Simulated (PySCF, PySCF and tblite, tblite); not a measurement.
# C4H11ClSi3: a path driven as a shift of bonds, and NMR exchange, part 2 of 2

PySCF and tblite. Atoms count from 0.

## Step 10: Shieldings, end: CAM-B3LYP/pcSseg-1

Job settings and geometry (Å):

```
{"job": {"kind": "nmr", "xc": "CAM-B3LYP", "basis": "pcSseg-1", "pop": false}, "charge": 0, "multiplicity": 1}
C     -1.464423    -0.656258     0.166263
C     -2.345519    -0.044109    -0.858797
C     -2.689610     1.231484    -0.887173
Si     0.308691    -0.904658    -0.523346
C      1.508919    -1.342415     0.932996
Si     2.457628     0.318849     1.206496
Cl     1.747425     1.213586     2.901474
Si     1.487188     1.114248    -0.777455
H     -1.874128    -1.616470     0.482049
H     -1.409763    -0.012296     1.044402
H     -2.681221    -0.711975    -1.642003
H     -2.368807     1.918241    -0.120698
H     -3.312519     1.640662    -1.663952
H      0.246482    -1.974635    -1.536200
H      2.198160    -2.131179     0.635732
H      1.005751    -1.713058     1.824535
H      3.880430     0.113298     1.495813
H      0.771940     2.395844    -0.763097
H      2.423564     1.228258    -1.904267
```

Standard output:

```text
coarse grid: 17664 points
cycle   1  E = -1487.5033454085  dE =  7.791e-01  |g| = 4.721e-01  |ddm| = 3.970e+00
cycle   2  E = -1487.5263704512  dE = -2.303e-02  |g| = 4.074e-01  |ddm| = 8.618e-01
cycle   3  E = -1487.5675379757  dE = -4.117e-02  |g| = 3.192e-02  |ddm| = 4.143e-01
cycle   4  E = -1487.5677993048  dE = -2.613e-04  |g| = 1.981e-02  |ddm| = 6.801e-02
cycle   5  E = -1487.5679033539  dE = -1.040e-04  |g| = 4.024e-03  |ddm| = 2.477e-02
cycle   6  E = -1487.5679076653  dE = -4.311e-06  |g| = 1.128e-03  |ddm| = 5.904e-03
final grid: 151448 points
cycle   7  E = -1487.6156756246  dE = -2.289e-05  |g| = 3.767e-03  |ddm| = 1.585e-02
cycle   8  E = -1487.6156759481  dE = -3.235e-07  |g| = 3.634e-03  |ddm| = 7.318e-03
cycle   9  E = -1487.6156793042  dE = -3.356e-06  |g| = 4.284e-04  |ddm| = 3.527e-03
cycle  10  E = -1487.6156793427  dE = -3.851e-08  |g| = 1.573e-04  |ddm| = 4.302e-04
cycle  11  E = -1487.6156793489  dE = -6.170e-09  |g| = 3.408e-05  |ddm| = 1.707e-04
cycle  12  E = -1487.6156793491  dE = -2.719e-10  |g| = 1.052e-05  |ddm| = 5.026e-05
converged SCF energy = -1487.6156793491

GIAO shielding tensors (ppm)
atom      isotropic    diamagn.    paramagn.     s11        s22        s33       span
  0 C      158.054     254.086     -96.032    137.586    150.626    185.950     48.365
  1 C       39.038     257.750    -218.712    -89.060     45.286    160.890    249.950
  2 C       62.252     253.844    -191.592    -53.075     84.586    155.244    208.318
  3 Si     360.862     881.754    -520.892    308.009    376.159    398.418     90.409
  4 C      170.885     259.747     -88.862    149.948    175.824    186.882     36.934
  5 Si     325.482     878.553    -553.071    265.030    347.976    363.440     98.411
  6 Cl     971.977    1149.687    -177.710    901.181    978.830   1035.920    134.739
  7 Si     410.066     881.370    -471.305    331.073    408.764    490.360    159.286
  8 H       29.656      31.687      -2.030     25.632     28.401     34.936      9.305
  9 H       29.725      35.077      -5.352     26.361     29.825     32.987      6.626
 10 H       25.676      30.617      -4.941     23.259     25.356     28.414      5.154
 11 H       26.363      33.024      -6.661     22.707     25.760     30.621      7.915
 12 H       26.560      28.253      -1.693     23.699     25.609     30.372      6.673
 13 H       26.975      31.092      -4.118     23.539     25.467     31.919      8.381
 14 H       30.890      30.997      -0.107     26.314     28.979     37.376     11.063
 15 H       31.129      32.940      -1.811     27.246     28.975     37.166      9.919
 16 H       25.860      28.061      -2.201     21.582     24.620     31.377      9.795
 17 H       27.581      30.623      -3.042     24.509     25.881     32.352      7.844
 18 H       27.641      29.913      -2.272     24.653     25.413     32.857      8.203
```

Run time: 59 s. Hardware: 1 thread of Arm Neoverse V1, shared host; peak memory 1.2 GiB.

In short: HOMO -8.46 eV, LUMO 0.03 eV; dipole 1.95 D.

## Step 11: The path in numbers

Job settings and geometry (Å):

```
{"job": {"smiles": "C=CC[Si@@H]1C[Si@H](Cl)[SiH2]1", "charge": 0, "mult": 1, "motion": "shift", "what": "1,3-shift of an allyl silane or germane", "atoms": [3, 2, 0], "drives": [{"terms": [["d", [3, 2], 1], ["d", [3, 0], -1]], "neg": true, "n": 14}], "study": "path", "level": {"kind": "nmr", "xc": "CAM-B3LYP", "basis": "pcSseg-1"}, "fields": [100, 250, 500], "first": 1, "seed": 66, "kind": "path"}, "charge": 0, "multiplicity": 1}
C     -2.212956     0.992803     1.045695
C     -1.818043    -0.108245     0.430125
C     -1.580882    -0.219287    -1.031251
Si     0.298063    -0.093912    -1.407127
C      1.269488    -1.466037    -0.443472
Si     2.118941    -0.466832     0.976742
Cl     1.191088    -0.876641     2.747747
Si     1.415823     1.499834    -0.086893
H     -2.345770     1.034070     2.112928
H     -2.432666     1.896752     0.500073
H     -1.606453    -0.998880     1.007059
H     -2.105466     0.577152    -1.558860
H     -1.964549    -1.171093    -1.399773
H      0.440078    -0.247810    -2.867619
H      2.016480    -1.932603    -1.084224
H      0.640658    -2.281312    -0.089087
H      3.503411    -0.894571     1.204566
H      0.664764     2.508122     0.668134
H      2.498188     2.257741    -0.732223
```

Standard output:

```text
stationary points (kcal/mol above the start)
  n  kind          group   xTB      DFT    lowest mode
  0  minimum      C1       0.00     0.00      28.6
  1  saddle       C1      33.66    52.79    -331.3
  2  minimum      C1       0.54     0.62      19.0

GFN2-xTB energies: T/K, barrier G, reaction G (kcal/mol), k forward, k back (1/s)
 150.00    33.08     0.33   1.96e-36   5.98e-36
 200.00    33.20     0.28   2.18e-24    4.4e-24
 250.00    33.32     0.23   3.86e-17   6.08e-17
 298.15    33.44     0.17   1.91e-12   2.57e-12
 350.00    33.57     0.12      8e-09   9.53e-09
 400.00    33.69     0.07   3.27e-06   3.57e-06
 500.00    33.93    -0.03     0.0153     0.0149

CAM-B3LYP/pcSseg-1 + D3(BJ) energies: T/K, barrier G, reaction G (kcal/mol), k forward, k back (1/s)
 150.00    52.21     0.41   2.69e-64   1.07e-63
 200.00    52.33     0.36   2.77e-45   6.81e-45
 250.00    52.45     0.30   7.39e-34   1.37e-33
 298.15    52.56     0.25   1.83e-26   2.82e-26
 350.00    52.69     0.20   9.15e-21   1.22e-20
 400.00    52.81     0.15   1.16e-16   1.41e-16
 500.00    53.06     0.05    6.7e-11   7.08e-11
```

Barriers by level (kcal/mol; entropies in cal/(mol K)). Zero-point and thermal terms come from xTB in every row. ΔG‡ leaves symmetry out; the rate counts one path; effective ΔG‡, where given, is the barrier that would give that rate by Eyring's equation alone:

```tsv
level	ΔE‡	with zero-point	ΔH‡	ΔS‡	ΔG‡ (298 K)	ΔE of reaction	k at 298 K (1/s)	effective ΔG‡
GFN2-xTB	33.66	32.82	32.34	-3.7	33.44	0.54	1.9e-12	33.44
CAM-B3LYP/pcSseg-1 + D3(BJ)	52.79	51.95	51.46	-3.7	52.56	0.62	1.8e-26	52.56
```

Sites that the driver pairs across this motion, and where their lines would merge (no couplings; faster rotations or exchange between molecules can average them sooner):

```tsv
nucleus	sites: shielding (ppm)	proton frequency (MHz)	spread (Hz)	coalescence (K)	lines at 298 K
$^{13}$C	C0: 60.4; C0 (end): 158.1	500	12286	above 800	–
$^{13}$C	C2: 159.6; C2 (end): 62.3	500	12245	above 800	–
$^{1}$H	H11: 30.01; H11 (end): 26.36	500	1822	above 800	–
$^{1}$H	H9: 26.41; H9 (end): 29.73	500	1655	above 800	–
$^{1}$H	H8: 26.35; H8 (end): 29.66	500	1653	above 800	–
$^{1}$H	H12: 29.85; H12 (end): 26.56	500	1643	above 800	–
$^{29}$Si	Si7: 413.4; Si7 (end): 410.1	500	329	above 800	–
$^{13}$C	C1: 37.7; C1 (end): 39.0	500	172	above 800	–
```

Rows that set an atom against itself at the end compare its shielding in the two forms.

## Step 12: Results

The summary covers parts 1 to 2.

```
                               quantity                               value
  barrier (CAM-B3LYP/pcSseg-1 + D3(BJ))  ΔE‡ 52.8, ΔG‡(298 K) 52.6 kcal/mol
                     barrier (GFN2-xTB)                   ΔE‡ 33.7 kcal/mol
                          rate at 298 K                         1.8e-26 s⁻¹
                        end of the path         0.6 kcal/mol from the start
stages that failed or stayed incomplete                                   1
```

What this shows: The barrier is 52.8 kcal/mol at the DFT level (xTB: 33.7); with thermal terms and the count of paths the DFT value gives a rate of 1.8e-26 s⁻¹ at 298 K. An error of 1.4 kcal/mol changes that rate tenfold.
